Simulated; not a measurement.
**NbTeO: from a guess to a relaxed structure**

Aim: relax a trial structure of NbTeO and see where it ends, then test the end with a random kick.

Method: DFT PBE+D3(BJ), scalar-relativistic, plane waves, PAW.

2 further runs of the same task are left out: 2 set aside as unsound or not needed.

**1. Starting point**

The structure is trigonal, space group P3m1 (No. 156). Conventional cell: a = 2.962 Å, b = 2.962 Å, c = 6.446 Å, α = 90.00°, β = 90.00°, γ = 120.00°. Around Nb (site symmetry 3m) lie 3 O at 2.10 Å and 3 Te at 2.90 Å. Around Te (site symmetry 3m) lie 3 Nb at 2.90 Å and 6 Te at 2.96 Å. O (site symmetry 3m) has 3 Nb at 2.10 Å as nearest neighbours.

Coordinates:

```cif
data_structure
_symmetry_space_group_name_H-M 'P 1'
_symmetry_Int_Tables_number 1
_cell_length_a 2.9623
_cell_length_b 2.9623
_cell_length_c 6.4460
_cell_angle_alpha 90.000
_cell_angle_beta 90.000
_cell_angle_gamma 120.000
_cell_volume 48.99
loop_
_atom_site_label
_atom_site_type_symbol
_atom_site_fract_x
_atom_site_fract_y
_atom_site_fract_z
_atom_site_occupancy
Nb1 Nb 0.66667 0.33333 0.18929 1
Te1 Te 0.33333 0.66667 0.55286 1
O1 O 0.00000 0.00000 0.00000 1
```

A structure generator made this guess: close-packed anion layers stacked AB|A, with sites between them filled layer by layer (P3m1, No. 156). Lengths come from tabulated atomic sizes and are only a guess.

**2. A first look at the guess**

File input.yaml:

```yaml
crystal:
  lattice:
    - [2.9623113, 0.0, 0.0]
    - [-1.48115565, 2.56543684, 0.0]
    - [0.0, 0.0, 6.44599233]
  atoms:
    - { symbol: Nb, position: [0.66666667, 0.33333333, 0.189291] }
    - { symbol: Te, position: [0.33333333, 0.66666667, 0.55286222] }
    - { symbol: O, position: [0.0, 0.0, 0.0] }
basis:
  ecutwfc: 420
kpoints:
  mp_grid: { grid: [6, 6, 4] }
hamiltonian:
  xc: pbe
  dispersion: d3bj
scf:
  occupations: { method: gaussian, width: 0.1 }
  lower_state_search: "off"
output:
  forces: true
  stress: true
  eigenvalues: true
```

On the command line:

```sh
$ dft run input.yaml --threads 1 --pin off --max-ram 2560MiB --backend cpu --events-out ev --progress --plain --runs-dir out
```

What it wrote (excerpt; [...] marks lines left out):

```text
[...]
SCF converged after 7 iterations
Free energy (F): -12101.333551 eV
[...]
E sigma→0 (E₀):  -12101.331218 eV
Entropy (-TS):   -0.004667 eV (-1.556 meV/atom)
Fermi energy:    15.186653 eV
[...]
--- Forces (eV/Å), atoms counted from 1 ---
  atom   1  Nb     0.00000000    -0.00000000    -0.38315076
  atom   2  Te     0.00000000     0.00000000     0.48414444
  atom   3  O      0.00000000    -0.00000000    -0.10090225
[...]
--- Stress (GPa, compression-positive) ---
       14.880233       0.000000       0.000000
        0.000000      14.880233      -0.000000
        0.000000       0.000000       1.762473
  P = ⅓ Tr σ = 10.5076 GPa (105.076 kbar)
--- Band table (eV; the first three rows and the last of 24) ---
  k-point 0: bands = ["-40.3536", "-22.9903", "-22.9903", "-22.8691", "-22.8126", "-22.8126", "-16.6602", "-15.9028", "-15.9028", "-3.6566", "-0.5833", "7.8273", "10.7284", "10.7650", "10.7650", "14.4598", "15.8474", "15.8474", "17.8995", "17.8995", "18.6728", "20.6674"]
[...]
```

Run time: 2.3 s. Hardware: 1 thread of Arm Neoverse V2, shared host; peak memory 0.32 GiB.

Read-out: pressure 10.5 GPa, largest force 0.48 eV/Å, gap on this mesh none (metal). A cheap, loose relaxation comes first.

**3. Rough relaxation on the coarse mesh**

input.yaml, as its differences from that of step 2:

```diff
@@ -23 +23,6 @@
   eigenvalues: true
+relax:
+  adjacent_minimum: "off"
+  f_tol: 0.04
+  max_steps: 70
+  cell: { stress_tol: 0.4 }
```

On the command line:

```sh
$ dft run input.yaml --threads 1 --pin off --max-ram 2560MiB --backend cpu --events-out ev --progress --plain --runs-dir out
```

What it wrote:

```text
Warning: RAYON_NUM_THREADS=1 ignored (pool sized by the plan → 1); use --threads N
Engine: dft, aarch64-unknown-linux-gnu
Pseudopotentials: kind: paw
Pseudopotential: Nb, paw, valence charge 13, recommended cutoff 420 eV (normal), Nb.paw
Pseudopotential: Te, paw, valence charge 16, recommended cutoff 420 eV (normal), Te.paw
Pseudopotential: O, paw, valence charge 6, recommended cutoff 420 eV (normal), O.paw
Functional definition: PBE
  parameter kappa = 0.804
  parameter beta = 0.06672455060314922
  exchange = pbe_x(kappa = kappa, mu = beta*pi^2/3)
  correlation = pbe_c(beta = beta)
Crystal: 3 atoms, lattice volume = 48.987 Å³
Basis set: ecut = 420 eV, 921 PW (Γ), exchange–correlation on 40×40×90 points (8 copies of the dense FFT grid, shifted against one another)
Bands: 22, of which v1, the nominal top of the filled ones, is band 18 counted from 1 (17 counted from 0)
Symmetry: 6 space group operations
Space group: P3m1 (ITA 156), of the structure as read, at distance tolerance 3.7e-5 Å
k-points: 24 of 144 (time reversal used)
Non-local potential: Nb, projectors of the file, l = 0: 3, l = 1: 2, l = 2: 2, l = 3: 1
Non-local potential: Te, projectors of the file, l = 0: 2, l = 1: 2, l = 2: 2, l = 3: 2
Non-local potential: O, projectors of the file, l = 0: 2, l = 1: 2, l = 2: 1
PAW form: soft (Blöchl's): semilocal exchange-correlation on the pseudo side does not see the compensation charge
PAW one-centre angular grid: Nb, 590 points (default); XC on 64 Gauss nodes
PAW one-centre angular grid: Te, 590 points (default); XC on 64 Gauss nodes
PAW one-centre angular grid: O, 110 points (default); XC on 64 Gauss nodes
Initial density: superposition of atomic densities (neutral atoms: chi_scale 0, normalization atom), corrected by the library's trained network
Initial wavefunctions: pseudopotential atomic-orbital guess
Functional: x = pbe(κ = 0.804, μ = 0.2195149727645171), c = pbe(β = 0.06672455060314922)
SCF iter   1: F=—  HF=-12101.349597 eV  |F-HF|=—  |Δ(HF+E_count)|=         —  Δρ=1.27e-2  dr2=6.60e-2  ethr=1.77e-3  ⟨swp⟩=5.3  Hψ=2501  notcnv=0
preconditioner: auto → LDOS  [insulator: Δε(μ)=0.191 eV  Ē_g=9.470 eV  σ=0.100 eV  W_gap=0.50  n_scr=10 (ndim 8)  ℏωp=21.9 eV  f_vac=0.014  D(μ)=0.80/eV (n_scr^D=2)  ε∞_Penn≈6.3  β→1.0]
SCF iter   2: F=—  HF=-12101.338376 eV  |F-HF|=—  |Δ(HF+E_count)|=   1.12e-2  Δρ=5.23e-3  dr2=2.13e-2  ethr=1.88e-4  ⟨swp⟩=2.0  Hψ=1072  notcnv=0  defer=12
SCF iter   3: F=—  HF=-12101.334250 eV  |F-HF|=—  |Δ(HF+E_count)|=   4.13e-3  Δρ=2.01e-3  dr2=3.53e-3  ethr=6.07e-5  ⟨swp⟩=2.1  Hψ=828  notcnv=0  defer=12
SCF iter   4: F=—  HF=-12101.333624 eV  |F-HF|=—  |Δ(HF+E_count)|=   6.26e-4  Δρ=6.00e-4  dr2=2.33e-4  ethr=1.01e-5  ⟨swp⟩=2.0  Hψ=852  notcnv=0  defer=12
SCF iter   5: F=—  HF=-12101.333572 eV  |F-HF|=—  |Δ(HF+E_count)|=   5.22e-5  Δρ=1.44e-4  dr2=6.92e-6  ethr=6.66e-7  ⟨swp⟩=2.0  Hψ=882  notcnv=0  defer=12
SCF iter   6: F=—  HF=-12101.333551 eV  |F-HF|=—  |Δ(HF+E_count)|=   2.11e-5  Δρ=3.14e-5  dr2=4.67e-7  ethr=1.98e-8  ⟨swp⟩=3.0  Hψ=953  notcnv=0  defer=12
SCF iter   7: F=-12101.333551 eV  HF=-12101.333551 eV  |F-HF|=3.67e-9  |Δ(HF+E_count)|=   1.47e-7  Δρ=5.28e-6  dr2=7.13e-9  ethr=2.86e-10  ⟨swp⟩=7.7  Hψ=2368  notcnv=0
SCF 1 converged in 7 iterations: F = -12101.333551 eV  dr2 = 7.13e-9
relax step   1: F+E_penalty+E_count = -12101.33355099 eV  Δ(F+E_penalty+E_count) = +0.000e0 eV  max|allowed force component| = 4.841e-1 eV/Å  Δτ_max = 0.0000 Å  P = +10.508 GPa  Ω = 48.987 Å³  (7 SCF iters, dr2 threshold 1.00e-7 eV, accepted)
Crystal: 3 atoms, lattice volume = 53.590 Å³
Basis set: ecut = 420 eV, 1017 PW (Γ), exchange–correlation on 40×40×90 points (8 copies of the dense FFT grid, shifted against one another)
Initial density: handed on by an earlier stage of this run
Initial wavefunctions: those handed on with the density
iter 1 solved again at ethr=2.34e-3 eV; its pass at ethr=3.10e-3 eV (dr2=8.18e-1 eV) is discarded
SCF iter   1: F=—  HF=-12101.577219 eV  |F-HF|=—  |Δ(HF+E_count)|=         —  Δρ=1.72e-2  dr2=8.17e-1  ethr=2.34e-3  ⟨swp⟩=1.0  Hψ=3245  notcnv=0
preconditioner: auto → LDOS  [metal: Δε(μ)=0.096 eV  Ē_g=9.038 eV  σ=0.100 eV  W_gap=0.44  n_scr=22 (ndim 8)  ℏωp=20.9 eV  f_vac=0.015  D(μ)=1.65/eV (n_scr^D=10)  β→1.0]
SCF iter   2: F=—  HF=-12101.519668 eV  |F-HF|=—  |Δ(HF+E_count)|=   5.76e-2  Δρ=1.26e-2  dr2=2.73e-1  ethr=2.33e-3  ⟨swp⟩=2.8  Hψ=827  notcnv=0
SCF iter   3: F=—  HF=-12101.470636 eV  |F-HF|=—  |Δ(HF+E_count)|=   4.90e-2  Δρ=3.40e-3  dr2=1.35e-2  ethr=7.81e-4  ⟨swp⟩=2.4  Hψ=1159  notcnv=0
SCF iter   4: F=—  HF=-12101.467972 eV  |F-HF|=—  |Δ(HF+E_count)|=   2.66e-3  Δρ=8.50e-4  dr2=5.75e-4  ethr=3.86e-5  ⟨swp⟩=2.0  Hψ=880  notcnv=0
SCF iter   5: F=—  HF=-12101.467951 eV  |F-HF|=—  |Δ(HF+E_count)|=   2.10e-5  Δρ=1.99e-4  dr2=1.91e-5  ethr=1.64e-6  ⟨swp⟩=1.9  Hψ=617  notcnv=0
SCF iter   6: F=—  HF=-12101.467913 eV  |F-HF|=—  |Δ(HF+E_count)|=   3.83e-5  Δρ=4.11e-5  dr2=1.27e-6  ethr=5.45e-8  ⟨swp⟩=2.1  Hψ=765  notcnv=0
SCF iter   7: F=-12101.467913 eV  HF=-12101.467913 eV  |F-HF|=4.19e-8  |Δ(HF+E_count)|=   7.13e-8  Δρ=9.90e-6  dr2=6.56e-8  ethr=8.57e-10  ⟨swp⟩=7.0  Hψ=2373  notcnv=0
SCF 2 converged in 7 iterations: F = -12101.467913 eV  dr2 = 6.56e-8
relax step   2: F+E_penalty+E_count = -12101.46791266 eV  Δ(F+E_penalty+E_count) = -1.344e-1 eV  max|allowed force component| = 9.150e-1 eV/Å  Δτ_max = 0.0643 Å  P = -4.368 GPa  Ω = 53.590 Å³  energy of the carried Pulay correction = -7.248e-3 eV  (7 SCF iters, dr2 threshold 3.00e-7 eV, accepted)
Crystal: 3 atoms, lattice volume = 52.686 Å³
iter 1 solved again at ethr=1.49e-4 eV; its pass at ethr=3.10e-3 eV (dr2=5.23e-2 eV) is discarded
SCF iter   1: F=—  HF=-12101.548324 eV  |F-HF|=—  |Δ(HF+E_count)|=         —  Δρ=5.94e-3  dr2=5.27e-2  ethr=1.49e-4  ⟨swp⟩=1.0  Hψ=2756  notcnv=0
preconditioner: auto → LDOS  [insulator: Δε(μ)=0.105 eV  Ē_g=8.999 eV  σ=0.100 eV  W_gap=0.53  n_scr=22 (ndim 8)  ℏωp=21.1 eV  f_vac=0.013  D(μ)=2.26/eV (n_scr^D=22)  ε∞_Penn≈6.5  β→1.0]
SCF iter   2: F=—  HF=-12101.541308 eV  |F-HF|=—  |Δ(HF+E_count)|=   7.02e-3  Δρ=2.86e-3  dr2=4.77e-3  ethr=1.49e-4  ⟨swp⟩=2.0  Hψ=744  notcnv=0
SCF iter   3: F=—  HF=-12101.541133 eV  |F-HF|=—  |Δ(HF+E_count)|=   1.75e-4  Δρ=1.63e-3  dr2=2.72e-3  ethr=1.36e-5  ⟨swp⟩=2.0  Hψ=941  notcnv=0
SCF iter   4: F=—  HF=-12101.540362 eV  |F-HF|=—  |Δ(HF+E_count)|=   7.71e-4  Δρ=2.74e-4  dr2=3.73e-5  ethr=7.78e-6  ⟨swp⟩=2.0  Hψ=920  notcnv=0
SCF iter   5: F=—  HF=-12101.540338 eV  |F-HF|=—  |Δ(HF+E_count)|=   2.37e-5  Δρ=7.56e-5  dr2=2.85e-6  ethr=1.06e-7  ⟨swp⟩=2.0  Hψ=921  notcnv=0
SCF iter   6: F=-12101.540338 eV  HF=-12101.540338 eV  |F-HF|=1.01e-8  |Δ(HF+E_count)|=   1.42e-8  Δρ=1.64e-5  dr2=9.90e-8  ethr=8.57e-10  ⟨swp⟩=7.0  Hψ=2414  notcnv=0
SCF 3 converged in 6 iterations: F = -12101.540338 eV  dr2 = 9.90e-8
relax step   3: F+E_penalty+E_count = -12101.54033822 eV  Δ(F+E_penalty+E_count) = -7.243e-2 eV  max|allowed force component| = 3.397e-1 eV/Å  Δτ_max = 0.0436 Å  P = -1.092 GPa  Ω = 52.686 Å³  energy of the carried Pulay correction = -5.877e-3 eV  (6 SCF iters, dr2 threshold 3.00e-7 eV, accepted)
[... from here on, the SCF cycles and remarks between the steps are left out ...]
relax step   4: F+E_penalty+E_count = -12101.57830188 eV  Δ(F+E_penalty+E_count) = -3.796e-2 eV  max|allowed force component| = 4.181e-1 eV/Å  Δτ_max = 0.0482 Å  P = +0.776 GPa  Ω = 52.905 Å³  energy of the carried Pulay correction = -6.211e-3 eV  (7 SCF iters, dr2 threshold 3.00e-7 eV, accepted)
relax step   5: F+E_penalty+E_count = -12101.70252430 eV  Δ(F+E_penalty+E_count) = -1.242e-1 eV  max|allowed force component| = 1.249e0 eV/Å  Δτ_max = 0.1633 Å  P = +3.893 GPa  Ω = 55.077 Å³  energy of the carried Pulay correction = -9.453e-3 eV  (8 SCF iters, dr2 threshold 3.00e-7 eV, accepted)
relax step   6: F+E_penalty+E_count = -12101.72605697 eV  Δ(F+E_penalty+E_count) = -2.353e-2 eV  max|allowed force component| = 6.516e-1 eV/Å  Δτ_max = 0.1110 Å  P = -1.676 GPa  Ω = 54.994 Å³  energy of the carried Pulay correction = -9.332e-3 eV  (7 SCF iters, dr2 threshold 3.00e-7 eV, accepted)
relax step   7: F+E_penalty+E_count = -12101.76263739 eV  Δ(F+E_penalty+E_count) = -3.658e-2 eV  max|allowed force component| = 1.920e-1 eV/Å  Δτ_max = 0.0089 Å  P = -0.413 GPa  Ω = 54.338 Å³  energy of the carried Pulay correction = -8.366e-3 eV  (6 SCF iters, dr2 threshold 3.00e-7 eV, accepted)
relax step   8: F+E_penalty+E_count = -12101.76429255 eV  Δ(F+E_penalty+E_count) = -1.655e-3 eV  max|allowed force component| = 1.201e-1 eV/Å  Δτ_max = 0.0163 Å  P = -0.399 GPa  Ω = 54.740 Å³  energy of the carried Pulay correction = -8.959e-3 eV  (6 SCF iters, dr2 threshold 3.00e-7 eV, accepted)
relax step   9: F+E_penalty+E_count = -12101.76490900 eV  Δ(F+E_penalty+E_count) = -6.165e-4 eV  max|allowed force component| = 9.212e-2 eV/Å  Δτ_max = 0.0112 Å  P = +0.545 GPa  Ω = 54.465 Å³  energy of the carried Pulay correction = -8.553e-3 eV  (6 SCF iters, dr2 threshold 3.00e-7 eV, accepted)
relax step  10: F+E_penalty+E_count = -12101.76510731 eV  Δ(F+E_penalty+E_count) = -1.983e-4 eV  max|allowed force component| = 9.893e-3 eV/Å  Δτ_max = 0.0086 Å  P = -0.065 GPa  Ω = 54.860 Å³  energy of the carried Pulay correction = -9.135e-3 eV  (6 SCF iters, dr2 threshold 3.00e-7 eV, accepted)
relax step  11: F+E_penalty+E_count = -12101.81242654 eV  Δ(F+E_penalty+E_count) = -4.732e-2 eV  max|allowed force component| = 9.195e-3 eV/Å  Δτ_max = 0.0000 Å  P = +1.013 GPa  Ω = 54.860 Å³  stress off target by 1.48e0 GPa  SCF on the basis re-selected at this cell (its energy is not comparable with the rows above)  (7 SCF iters)
relax step  12: F+E_penalty+E_count = -12101.81470504 eV  Δ(F+E_penalty+E_count) = -2.278e-3 eV  max|allowed force component| = 9.882e-3 eV/Å  Δτ_max = 0.0089 Å  P = +0.240 GPa  Ω = 55.307 Å³  energy of the carried Pulay correction = -6.851e-4 eV  (6 SCF iters, dr2 threshold 3.00e-7 eV, accepted)
iter 1 solved again at ethr=4.50e-8 eV; its pass at ethr=3.10e-3 eV (dr2=1.57e-5 eV) is discarded
SCF iter   1: F=—  HF=-12101.815351 eV  |F-HF|=—  |Δ(HF+E_count)|=         —  Δρ=1.63e-4  dr2=5.44e-7  ethr=4.50e-8  ⟨swp⟩=4.4  Hψ=4365  notcnv=0
preconditioner: auto → LDOS  [metal: Δε(μ)=0.015 eV  Ē_g=9.016 eV  σ=0.100 eV  W_gap=0.08  n_scr=22 (ndim 8)  ℏωp=20.6 eV  f_vac=0.010  D(μ)=3.51/eV (n_scr^D=36)  β→1.0]
SCF iter   2: F=—  HF=-12101.815469 eV  |F-HF|=—  |Δ(HF+E_count)|=   1.18e-4  Δρ=1.63e-5  dr2=8.70e-8  ethr=1.55e-9  ⟨swp⟩=2.1  Hψ=759  notcnv=0
SCF iter   3: F=—  HF=-12101.815468 eV  |F-HF|=—  |Δ(HF+E_count)|=   2.66e-8  Δρ=2.58e-6  dr2=3.63e-9  ethr=2.48e-10  ⟨swp⟩=2.0  Hψ=716  notcnv=0
SCF iter   4: F=-12101.815469 eV  HF=-12101.815469 eV  |F-HF|=1.40e-9  |Δ(HF+E_count)|=   7.23e-9  Δρ=1.42e-6  dr2=1.60e-9  ethr=5.49e-12  ⟨swp⟩=6.0  Hψ=2175  notcnv=0
SCF 13 converged in 4 iterations: F = -12101.815469 eV  dr2 = 1.60e-9
relax step  13: F+E_penalty+E_count = -12101.81546850 eV  Δ(F+E_penalty+E_count) = -7.635e-4 eV  max|allowed force component| = 9.868e-3 eV/Å  Δτ_max = 0.0000 Å  P = +0.243 GPa  Ω = 55.307 Å³  stress off target by 3.87e-1 GPa  SCF on the basis re-selected at this cell (its energy is not comparable with the rows above)  (4 SCF iters)
basis re-selected at this cell: Δ(F+E_penalty+E_count) = -7.635e-4 eV, ΔP = +0.003 GPa vs the last step (what re-selecting the basis moved, of the pressure what is left beyond the Pulay correction that the steps carried, after the strain that the cell walked since its last selection, with what the two solves' SCF thresholds leave and, on support functions, any second-order correction that the steps lacked; it is no measure of the basis error at this ecutwfc). This SCF's stress stands 3.87e-1 GPa from its target on what of the cell is left free (relax.cell.stress_tol is 4.00e-1 GPa) and its largest allowed force component is 9.87e-3 eV/Å (relax.f_tol is 4.00e-2 eV/Å): within both
SCF converged after 4 iterations
Free energy (F): -12101.815469 eV
Harris-Foulkes:  -12101.815469 eV  (|F-HF|=1.40e-9)
Internal energy: -12101.797939 eV  (E = F + TS)
E sigma→0 (E₀):  -12101.806704 eV
Entropy (-TS):   -0.017530 eV (-5.843 meV/atom)
Fermi energy:    13.127813 eV
--- Per-component energies (eV) ---
  E_band       = -332.441379
  E_kinetic    = 750.456605
  E_local      = -2408.190479  (includes V_loc(G=0)·N_el)
  E_nonlocal   = -143.005978
  E_hartree    = 1201.233021
  E_xc         = -374.049761
  E_vxc        = -411.868284  (∫ρ·V_xc dr)
  E_paw        = -7893.288730  (= ΣΔE_a)
  E_vpaw       = -522.302138  (= ΣTr[D̂ρ^β])
  E_aug_tail   = 0.002226  (compensation charges beyond the density's cutoff)
  E_ewald      = -3233.734235
  E_disp       = -1.220607  (pairwise vdW)
  E_smearing   = -0.017530  (= −TS)
  E_closure    = -0.000000  (closes the sum)
  Σ components = -12101.815469   (vs F -12101.815469, Δ=0.00e0)
--- Forces (eV/Å), atoms counted from 1 ---
  atom   1  Nb    -0.00000000     0.00000000    -0.00663274
  atom   2  Te     0.00000000    -0.00000000    -0.00321219
  atom   3  O      0.00000000     0.00000000     0.00987884
  max |Σ_I F_I| component: 3.39e-5 eV/Å
--- Stress (GPa, compression-positive) ---
        0.386599       0.000000      -0.000000
        0.000000       0.386599      -0.000000
       -0.000000      -0.000000      -0.045089
  P = ⅓ Tr σ = 0.2427 GPa (2.427 kbar)
--- Band table (eV; the first three rows and the last of 24) ---
  k-point 0: bands = ["-42.8526", "-24.1390", "-24.1390", "-24.0558", "-24.0558", "-24.0522", "-18.9977", "-18.7610", "-18.7610", "-6.4316", "-0.3724", "6.3104", "7.0347", "7.0347", "10.1519", "13.3021", "13.3021", "13.4853", "14.4109", "14.4109", "15.8960", "17.5461"]
  k-point 1: bands = ["-42.8526", "-24.1390", "-24.1390", "-24.0558", "-24.0558", "-24.0522", "-18.9979", "-18.7609", "-18.7609", "-6.4245", "-0.4046", "6.6520", "7.0384", "7.0384", "9.3310", "13.2923", "13.2923", "13.8157", "14.3470", "14.3470", "16.7359", "17.6718"]
  k-point 2: bands = ["-42.8526", "-24.1390", "-24.1390", "-24.0558", "-24.0558", "-24.0523", "-18.9982", "-18.7609", "-18.7609", "-6.4174", "-0.4363", "7.0421", "7.0421", "7.2443", "8.3882", "13.2825", "13.2825", "13.9867", "14.2867", "14.2867", "17.7963", "17.7963"]
  k-point 23: bands = ["-42.8043", "-24.1177", "-24.1147", "-24.0697", "-24.0693", "-24.0274", "-19.1604", "-19.0363", "-18.8760", "-6.0463", "2.4532", "7.1611", "7.2137", "7.8082", "8.4047", "9.2589", "9.8493", "13.5650", "13.6523", "13.6765", "16.3698", "17.7186"]
--- Relaxed structure (11 steps of the walk, 11 accepted, 2 SCFs on fresh bases) ---
  F+E_penalty+E_count = -12101.81546850 eV   max|allowed force component| = 9.868e-3 eV/Å   (the final SCF, on the basis selected at the relaxed cell)
  cell:  # Å, volume = 55.3067 Å³
    - [3.306813552136423, 1.6631801852978484e-33, 4.892722330805115e-18]
    - [-1.6534067760682114, 2.8637845417287986, -2.446361165402557e-18]
    - [1.064656864909987e-17, -2.261926083960196e-33, 5.840198735502509]
  atoms:
    - { symbol: Nb, position: [0.6666666666666667, 0.33333333333333337, 0.18025903461776235] }
    - { symbol: Te, position: [0.33333333333333337, 0.6666666666666667, 0.533181545248853] }
    - { symbol: O, position: [4.624355227250558e-18, 1.3012515133504037e-33, 0.028712640133384662] }
```

Wall time 34 s (1 thread of Arm Neoverse V2, shared host); peak memory 0.35 GiB.

Step by step:

```csv
step,energy from step 1 (eV/cell),largest force component (eV/Å),pressure (GPa),volume (Å³)
1,0.0000,0.4841,10.51,48.99
2,-0.1344,0.9150,-4.37,53.59
3,-0.2068,0.3397,-1.09,52.69
4,-0.2448,0.4181,0.78,52.91
5,-0.3690,1.2488,3.89,55.08
6,-0.3925,0.6516,-1.68,54.99
7,-0.4291,0.1920,-0.41,54.34
8,-0.4307,0.1201,-0.40,54.74
9,-0.4314,0.0921,0.55,54.46
10,-0.4316,0.0099,-0.07,54.86
11,-0.4789,0.0092,1.01,54.86
12,-0.4812,0.0099,0.24,55.31
13,-0.4819,0.0099,0.24,55.31
```

Step 1 is the start. Steps 11, 13 each repeat the geometry before them on a plane-wave basis chosen anew, so the energy can jump there without any move.

|  | before | after | change |
| --- | --- | --- | --- |
| a (Å) | 2.962 | 3.307 | +11.6 % |
| b (Å) | 2.962 | 3.307 | +11.6 % |
| c (Å) | 6.446 | 5.840 | -9.4 % |
| volume (Å³/atom) | 16.33 | 18.44 | +12.9 % |
| shortest distance (Å) | 2.101 | 2.104 | +0.2 % |
| space group (0.01 Å) | P3m1 | P3m1 | same |

The run keeps the 6 symmetry operations of the start, so it could not have lowered the symmetry.

(Part 1 of 4 ends here.)
